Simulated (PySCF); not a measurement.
# C5H7BS: a tour of settings

Aim: see how C5H7BS (`CBc1cccs1`) answers to the choice of functional, basis, grid and SCF options.

The runs use PySCF 2.14.0, with density-fitted response routines of our own; the level of theory stands in each step. All values are computed, except where a source is named. Atoms count from 0, in the outputs and in this text.

**1. Starting geometry**

14 atoms, charge 0, multiplicity 1; geometry from: GFN2-xTB.

Bonds of the start (Å): C0–B1 1.57, B1–C2 1.53, C2–C3 1.38, C3–C4 1.40, C4–C5 1.36, C5–S6 1.71, S6–C2 1.75, C0–H7 1.09, C0–H8 1.09, C0–H9 1.09, B1–H10 1.17, C3–H11 1.08, C4–H12 1.08, C5–H13 1.07.

**2. Ultraviolet spectrum: PBE/def2-SVPD**

Job settings and geometry (Å):

```
{"job": {"kind": "uv", "xc": "PBE", "basis": "def2-SVPD", "nstates": 25, "ntriplets": 0, "tda": false}, "charge": 0, "multiplicity": 1}
C     -2.457730    -0.321583     0.338342
B     -1.316318     0.554648     0.976191
C      0.155226     0.359061     0.613602
C      0.752230    -0.527750    -0.255093
C      2.148232    -0.413684    -0.338545
C      2.634477     0.569154     0.471918
S      1.393835     1.359728     1.341523
H     -2.115429    -1.135411    -0.294441
H     -3.108665     0.311181    -0.265427
H     -3.098433    -0.746512     1.110027
H     -1.598840     1.393687     1.746475
H      0.188845    -1.246486    -0.823259
H      2.766964    -1.028056    -0.968642
H      3.654929     0.871551     0.605188
```

With the program's defaults for keys left out, this is: TDDFT PBE/def2-SVPD, vertical, gas phase, core orbitals frozen in the response.

Run with:

```bash
OMP_NUM_THREADS=1 python probes_run.py task.json out
```

The driver reads the jobs from task.json and runs them one after another.

The program printed:

```text
coarse grid: 12480 points
cycle   1  E = -616.8389631458  dE =  7.642e-01  |g| = 6.087e-01  |ddm| = 7.941e+00
cycle   2  E = -616.5611866169  dE =  2.778e-01  |g| = 1.128e+00  |ddm| = 3.058e+00
cycle   3  E = -616.9265344237  dE = -3.653e-01  |g| = 2.571e-01  |ddm| = 2.650e+00
cycle   4  E = -616.9465558024  dE = -2.002e-02  |g| = 6.781e-02  |ddm| = 7.030e-01
cycle   5  E = -616.9473577769  dE = -8.020e-04  |g| = 3.905e-02  |ddm| = 2.235e-01
cycle   6  E = -616.9477544001  dE = -3.966e-04  |g| = 1.844e-02  |ddm| = 1.219e-01
cycle   7  E = -616.9478511306  dE = -9.673e-05  |g| = 4.927e-03  |ddm| = 3.874e-02
cycle   8  E = -616.9478572263  dE = -6.096e-06  |g| = 8.519e-04  |ddm| = 1.078e-02
final grid: 116600 points
cycle   9  E = -617.0404719300  dE = -3.561e-06  |g| = 1.708e-02  |ddm| = 2.408e-01
cycle  10  E = -617.0401093920  dE =  3.625e-04  |g| = 3.816e-02  |ddm| = 1.044e-01
cycle  11  E = -617.0405386654  dE = -4.293e-04  |g| = 6.615e-03  |ddm| = 9.398e-02
cycle  12  E = -617.0405527720  dE = -1.411e-05  |g| = 1.114e-03  |ddm| = 1.598e-02
cycle  13  E = -617.0405530845  dE = -3.125e-07  |g| = 5.317e-04  |ddm| = 3.540e-03
cycle  14  E = -617.0405531583  dE = -7.373e-08  |g| = 1.665e-04  |ddm| = 1.343e-03
cycle  15  E = -617.0405531658  dE = -7.514e-09  |g| = 4.673e-05  |ddm| = 3.450e-04
cycle  16  E = -617.0405531664  dE = -5.741e-10  |g| = 1.006e-05  |ddm| = 1.009e-04
converged SCF energy = -617.0405531664

Static polarisability (au): isotropic 95.151, principal 59.986 96.832 128.636

Singlet excitations
state   eV       nm        f      main configurations
  1   4.4373    279.4   0.04848   H-1->L 0.91
  2   4.7107    263.2   0.25759   H->L 0.90
  3   4.9606    249.9   0.00005   H-2->L 1.00
  4   5.3774    230.6   0.00236   H-3->L 0.99
  5   6.1123    202.8   0.00278   H->L+2 0.99
  6   6.1216    202.5   0.00009   H-4->L 0.98
  7   6.2132    199.5   0.03769   H->L+1 0.45, H-1->L+1 0.39
  8   6.2290    199.0   0.00079   H-1->L+2 0.98
  9   6.4072    193.5   0.00042   H->L+3 1.00
 10   6.5369    189.7   0.00092   H-1->L+3 0.99
 11   6.5937    188.0   0.17808   H-1->L+1 0.42, H->L+1 0.41
 12   6.9102    179.4   0.00257   H-2->L+1 0.96
 13   6.9400    178.7   0.00234   H->L+4 0.96
 14   6.9820    177.6   0.00077   H-6->L 0.96
 15   7.0669    175.4   0.00430   H-1->L+4 0.98
 16   7.1470    173.5   0.05761   H-5->L 0.78, H-1->L+5 0.10
 17   7.2190    171.7   0.00083   H-8->L 0.35, H-7->L 0.32, H-3->L+1 0.28
 18   7.2313    171.5   0.00388   H->L+6 0.98
 19   7.2399    171.3   0.00219   H-2->L+2 0.90
 20   7.2539    170.9   0.00141   H-3->L+1 0.69, H-8->L 0.14, H-7->L 0.11
 21   7.3247    169.3   0.00027   H->L+7 0.94
 22   7.3550    168.6   0.03081   H-1->L+5 0.25, H-8->L 0.22, H-7->L 0.21
 23   7.3664    168.3   0.02390   H-1->L+6 0.93
 24   7.5350    164.5   0.00127   H-1->L+7 0.87
 25   7.5602    164.0   0.02734   H->L+5 0.44, H-1->L+5 0.26, H->L+9 0.09
```

It took 37 s on 1 thread of Intel Xeon Platinum 8488C, shared host.

The orbitals next to the gap, with their largest atomic shares:

| orbital | eV | atoms |
| --- | --- | --- |
| HOMO−3 | -7.86 | B1 24 %, C2 21 %, C0 20 % |
| HOMO−2 | -7.51 | B1 32 %, C0 25 %, H10 20 % |
| HOMO−1 | -6.48 | S6 43 %, C3 19 %, C4 18 % |
| HOMO | -6.35 | C2 29 %, C5 26 %, C4 13 % |
| LUMO | -2.62 | B1 26 %, C5 15 %, C2 14 % |
| LUMO+1 | -0.65 | C4 24 %, C5 17 %, S6 14 % |
| LUMO+2 | -0.32 | S6 61 %, C2 12 %, C5 10 % |

With each of the 25 states as a Gaussian band of 0.4 eV half-width at 1/e, the curve within the window shown has maxima at 265 nm (ε 12,000), 188 nm (ε 8,500) L/(mol cm). Beyond the last state computed it falls off for lack of states. The curve at chosen wavelengths:

nm, ε (L/mol/cm) and a bar:
```
      158       1255 ##
      165       4275 ##########
      171       5946 ###############
      178       6530 ################
      184       7971 ####################
      191       8159 #####################
      198       5454 ##############
      204       2986 #######
      211       1207 ##
      217        512 #
      224        337 
      231        798 #
      237       1971 ####
      244       4508 ###########
      250       7351 ###################
      257      10321 ##########################
      264      11701 ##############################
      270      11292 #############################
      277       9425 ########################
      283       7308 ##################
      290       4937 ############
      297       3064 #######
      303       1925 ####
      310       1059 ##
      316        609 #
      323        307
```

Ground-state properties from the same run:

| property | computed |
| --- | --- |
| dipole moment (D) | 1.61 |
| polarisability (Å³) | 14.10 |
| HOMO–LUMO gap (eV) | 3.73 |
| −ε(HOMO) (eV) | 6.35 |

**3. TDDFT and polarisability: PBE0/pcSseg-1 in chloroform**

Settings changed since step 2:

```diff
@@ -1,2 +1,2 @@
-{"job": {"kind": "uv", "xc": "PBE", "basis": "def2-SVPD", "nstates": 25, "ntriplets": 0, "tda": false}, "charge": 0, "multiplicity": 1}
+{"job": {"kind": "uv", "xc": "PBE0", "basis": "pcSseg-1", "solvent": "chloroform", "nstates": 6, "ntriplets": 0, "tda": false, "scf": {"conv": 1e-08}}, "charge": 0, "multiplicity": 1}
 C     -2.457730    -0.321583     0.338342
```

Level: TDDFT PBE0/pcSseg-1, vertical, IEF-PCM chloroform (non-equilibrium linear response), core orbitals frozen in the response.

The program printed:

```text
final grid: 116600 points
cycle   1  E = -617.2842253305  dE =  1.035e+00  |g| = 3.956e-01  |ddm| = 3.561e+00
cycle   2  E = -617.2697503273  dE =  1.448e-02  |g| = 4.602e-01  |ddm| = 8.228e-01
cycle   3  E = -617.3270249852  dE = -5.727e-02  |g| = 7.886e-02  |ddm| = 4.933e-01
cycle   4  E = -617.3285288406  dE = -1.504e-03  |g| = 3.081e-02  |ddm| = 1.004e-01
cycle   5  E = -617.3287599723  dE = -2.311e-04  |g| = 8.690e-03  |ddm| = 3.170e-02
cycle   6  E = -617.3287792482  dE = -1.928e-05  |g| = 3.273e-03  |ddm| = 1.289e-02
cycle   7  E = -617.3287820109  dE = -2.763e-06  |g| = 8.153e-04  |ddm| = 3.457e-03
cycle   8  E = -617.3287821774  dE = -1.666e-07  |g| = 1.690e-04  |ddm| = 7.610e-04
cycle   9  E = -617.3287821843  dE = -6.915e-09  |g| = 6.799e-05  |ddm| = 1.946e-04
converged SCF energy = -617.3287821843

Static polarisability (au): isotropic 102.478, principal 51.331 112.587 143.517

Singlet excitations
state   eV       nm        f      main configurations
  1   4.7857    259.1   0.29740   H->L 0.69, H-1->L 0.28
  2   4.9529    250.3   0.15941   H-1->L 0.69, H->L 0.28
  3   5.6074    221.1   0.00000   H-2->L 0.98
  4   5.9583    208.1   0.00435   H-3->L 0.98
  5   6.7221    184.4   0.00148   H->L+2 0.79, H-4->L 0.16
  6   6.7608    183.4   0.00002   H-1->L+2 0.60, H-4->L 0.22, H->L+2 0.16
```

Wall time 16 s (1 thread of Intel Xeon Platinum 8488C, shared host); peak memory 0.91 GiB.

Key values: HOMO -7.28 eV, LUMO -1.78 eV; lowest singlet 4.79 eV.

**4. Nuclear shieldings: wB97X-D/cc-pVDZ**

Settings changed since step 3:

```diff
@@ -1,2 +1,2 @@
-{"job": {"kind": "uv", "xc": "PBE0", "basis": "pcSseg-1", "solvent": "chloroform", "nstates": 6, "ntriplets": 0, "tda": false, "scf": {"conv": 1e-08}}, "charge": 0, "multiplicity": 1}
+{"job": {"kind": "nmr", "xc": "wB97X-D", "basis": "cc-pVDZ", "pop": false, "scf": {"aux": "def2-qzvpp-jkfit", "damp": 0.3}}, "charge": 0, "multiplicity": 1}
 C     -2.457730    -0.321583     0.338342
```

Level: GIAO wB97X-D/cc-pVDZ NMR shielding, non-relativistic, gas phase.

The program printed:

```text
damping 0.30 in the first 6 cycles
final grid: 116600 points
cycle   1  E = -617.6818852851  dE =  1.358e+00  |g| = 3.027e-01  |ddm| = 7.138e+00
cycle   2  E = -617.7081175024  dE = -2.623e-02  |g| = 1.282e-01  |ddm| = 7.569e-01
cycle   3  E = -617.7123995729  dE = -4.282e-03  |g| = 6.610e-02  |ddm| = 3.112e-01
cycle   4  E = -617.7134549394  dE = -1.055e-03  |g| = 3.825e-02  |ddm| = 1.630e-01
cycle   5  E = -617.7137653959  dE = -3.105e-04  |g| = 2.224e-02  |ddm| = 9.312e-02
cycle   6  E = -617.7137076986  dE =  5.770e-05  |g| = 2.798e-02  |ddm| = 7.629e-02
cycle   7  E = -617.7135651933  dE =  1.425e-04  |g| = 3.616e-02  |ddm| = 9.421e-02
cycle   8  E = -617.7139194652  dE = -3.543e-04  |g| = 6.640e-04  |ddm| = 5.295e-02
cycle   9  E = -617.7139196198  dE = -1.546e-07  |g| = 4.779e-04  |ddm| = 1.997e-03
cycle  10  E = -617.7139197070  dE = -8.718e-08  |g| = 7.164e-05  |ddm| = 1.134e-03
cycle  11  E = -617.7139197109  dE = -3.926e-09  |g| = 4.049e-05  |ddm| = 2.343e-04
cycle  12  E = -617.7139197122  dE = -1.360e-09  |g| = 8.070e-06  |ddm| = 1.541e-04
cycle  13  E = -617.7139197123  dE = -5.957e-11  |g| = 4.585e-06  |ddm| = 3.077e-05
converged SCF energy = -617.7139197123

GIAO shielding tensors (ppm)
atom      isotropic    diamagn.    paramagn.     s11        s22        s33       span
  0 C      189.792     244.171     -54.379    170.046    196.300    203.030     32.984
  1 B       53.083     201.523    -148.440     -4.773     32.322    131.700    136.473
  2 C       47.740     250.748    -203.008    -19.735     12.325    150.630    170.364
  3 C       60.227     255.432    -195.206    -21.311     35.829    166.163    187.474
  4 C       73.715     252.354    -178.639     -3.209     60.160    164.195    167.404
  5 C       52.910     259.436    -206.526    -45.811     45.399    159.141    204.952
  6 S      297.837    1060.214    -762.377    160.724    292.624    440.163    279.439
  7 H       30.428      32.469      -2.041     25.556     30.618     35.109      9.553
  8 H       30.971      28.545       2.427     27.252     28.764     36.899      9.647
  9 H       30.757      27.750       3.006     26.960     28.652     36.658      9.699
 10 H       24.848      31.367      -6.519     21.041     24.607     28.897      7.855
 11 H       23.736      34.656     -10.920     20.391     23.603     27.215      6.824
 12 H       24.579      30.401      -5.821     21.492     24.885     27.362      5.870
 13 H       23.864      29.800      -5.936     21.572     23.042     26.978      5.406
```

Run time: 18 s. Hardware: 1 thread of Intel Xeon Platinum 8488C, shared host; peak memory 0.76 GiB.

The references, computed at this level on geometries of the same kind, shield at (ppm): 1H TMS 31.88, 13C TMS 199.3. Their shielding less the atom's gives the shift. The references are single molecules in the gas phase. Atoms listed in one row are averaged.

| atoms | environment | σ (ppm) | δ (ppm) |
| --- | --- | --- | --- |
| C2 | substituted aromatic carbon next to the ring sulfur | 47.7 | 151.6 |
| C5 | aromatic CH next to the ring sulfur | 52.9 | 146.4 |
| C3 | aromatic CH | 60.2 | 139.1 |
| C4 | aromatic CH | 73.7 | 125.6 |
| C0 | methyl carbon bonded to B | 189.8 | 9.5 |
| H11 | hydrogen on an aromatic CH | 23.74 | 8.14 |
| H13 | hydrogen on an aromatic CH next to the ring sulfur | 23.86 | 8.01 |
| H12 | hydrogen on an aromatic CH | 24.58 | 7.30 |
| H10 | hydrogen on a boron bonded to 2 C | 24.85 | 7.03 |
| H7, H8, H9 | hydrogen on a methyl carbon bonded to B | 30.72 | 1.16 |
| B1 | boron bonded to 2 C, H | 53.1 | – |
| S6 | aromatic ring sulfur | 298 | – |

Ring of atoms C2, C3, C4, C5, S6: NICS(0) -11.6, NICS(1) -11.4, NICS(1)zz -28.1 ppm (means of both faces).

**5. NMR shieldings: KT3/def2-SVP**

Settings changed since step 4:

```diff
@@ -1,2 +1,2 @@
-{"job": {"kind": "nmr", "xc": "wB97X-D", "basis": "cc-pVDZ", "pop": false, "scf": {"aux": "def2-qzvpp-jkfit", "damp": 0.3}}, "charge": 0, "multiplicity": 1}
+{"job": {"kind": "nmr", "xc": "KT3", "basis": "def2-SVP", "pop": false, "scf": {"damp": 0.3, "conv": 1e-11}}, "charge": 0, "multiplicity": 1}
 C     -2.457730    -0.321583     0.338342
```

Method: GIAO KT3/def2-SVP NMR shielding, non-relativistic, gas phase.

The program printed:

```text
damping 0.30 in the first 6 cycles
final grid: 116600 points
cycle   1  E = -623.9278185218  dE =  7.836e-01  |g| = 5.368e-01  |ddm| = 4.230e+00
cycle   2  E = -623.9435728087  dE = -1.575e-02  |g| = 4.902e-01  |ddm| = 1.200e+00
cycle   3  E = -623.8870542053  dE =  5.652e-02  |g| = 6.365e-01  |ddm| = 1.426e+00
cycle   4  E = -623.7414392501  dE =  1.456e-01  |g| = 9.188e-01  |ddm| = 2.069e+00
cycle   5  E = -623.3279432881  dE =  4.135e-01  |g| = 1.466e+00  |ddm| = 3.051e+00
cycle   6  E = -617.1485555334  dE =  6.179e+00  |g| = 4.369e+00  |ddm| = 1.085e+01
cycle   7  E = -583.7851158642  dE =  3.336e+01  |g| = 9.288e+00  |ddm| = 2.473e+01
cycle   8  E = -619.7077244910  dE = -3.592e+01  |g| = 3.063e+00  |ddm| = 2.264e+01
cycle   9  E = -617.6950081193  dE =  2.013e+00  |g| = 3.119e+00  |ddm| = 8.570e+00
cycle  10  E = -623.2372145101  dE = -5.542e+00  |g| = 1.460e+00  |ddm| = 7.703e+00
cycle  11  E = -623.7215164093  dE = -4.843e-01  |g| = 9.811e-01  |ddm| = 2.710e+00
cycle  12  E = -623.9668934298  dE = -2.454e-01  |g| = 4.008e-01  |ddm| = 1.705e+00
cycle  13  E = -624.0027456058  dE = -3.585e-02  |g| = 2.206e-01  |ddm| = 6.623e-01
cycle  14  E = -624.0160172672  dE = -1.327e-02  |g| = 6.344e-02  |ddm| = 2.486e-01
cycle  15  E = -624.0172717876  dE = -1.255e-03  |g| = 2.602e-02  |ddm| = 1.032e-01
cycle  16  E = -624.0174640454  dE = -1.923e-04  |g| = 9.462e-03  |ddm| = 3.929e-02
cycle  17  E = -624.0174853785  dE = -2.133e-05  |g| = 4.565e-03  |ddm| = 1.357e-02
cycle  18  E = -624.0174910126  dE = -5.634e-06  |g| = 8.083e-04  |ddm| = 5.751e-03
cycle  19  E = -624.0174912043  dE = -1.916e-07  |g| = 1.966e-04  |ddm| = 1.326e-03
cycle  20  E = -624.0174912166  dE = -1.233e-08  |g| = 2.868e-05  |ddm| = 3.212e-04
cycle  21  E = -624.0174912169  dE = -2.501e-10  |g| = 9.397e-06  |ddm| = 6.509e-05
cycle  22  E = -624.0174912169  dE = -1.955e-11  |g| = 6.261e-06  |ddm| = 2.047e-05
cycle  23  E = -624.0174912169  dE = -7.049e-12  |g| = 2.976e-06  |ddm| = 7.510e-06
converged SCF energy = -624.0174912169

GIAO shielding tensors (ppm)
atom      isotropic    diamagn.    paramagn.     s11        s22        s33       span
  0 C      184.717     243.983     -59.266    165.435    191.376    197.340     31.905
  1 B       56.339     200.437    -144.098      1.173     39.026    128.819    127.646
  2 C       53.887     253.181    -199.294     -6.917     23.688    144.888    151.805
  3 C       68.921     251.761    -182.841     -1.003     44.754    163.011    164.014
  4 C       78.788     248.496    -169.708     12.555     64.277    159.531    146.975
  5 C       62.105     255.510    -193.405    -23.896     56.140    154.071    177.967
  6 S      321.790    1058.538    -736.748    207.058    298.451    459.860    252.803
  7 H       30.437      32.600      -2.163     25.633     30.725     34.954      9.321
  8 H       30.910      28.633       2.277     27.384     28.635     36.711      9.327
  9 H       30.699      27.790       2.909     27.046     28.562     36.489      9.443
 10 H       25.126      31.694      -6.568     21.399     24.947     29.032      7.633
 11 H       23.990      34.932     -10.942     20.501     24.578     26.890      6.389
 12 H       24.791      31.084      -6.293     21.701     25.307     27.365      5.664
 13 H       24.338      30.324      -5.985     21.908     23.671     27.436      5.528
```

Run time: 25 s. Hardware: 1 thread of Intel Xeon Platinum 8488C, shared host.

In short: δ C2 139.6, C5 131.4, C3 124.5, C4 114.7, H11 7.85, H13 7.50 ppm.

(Continued in part 2 of 2.)
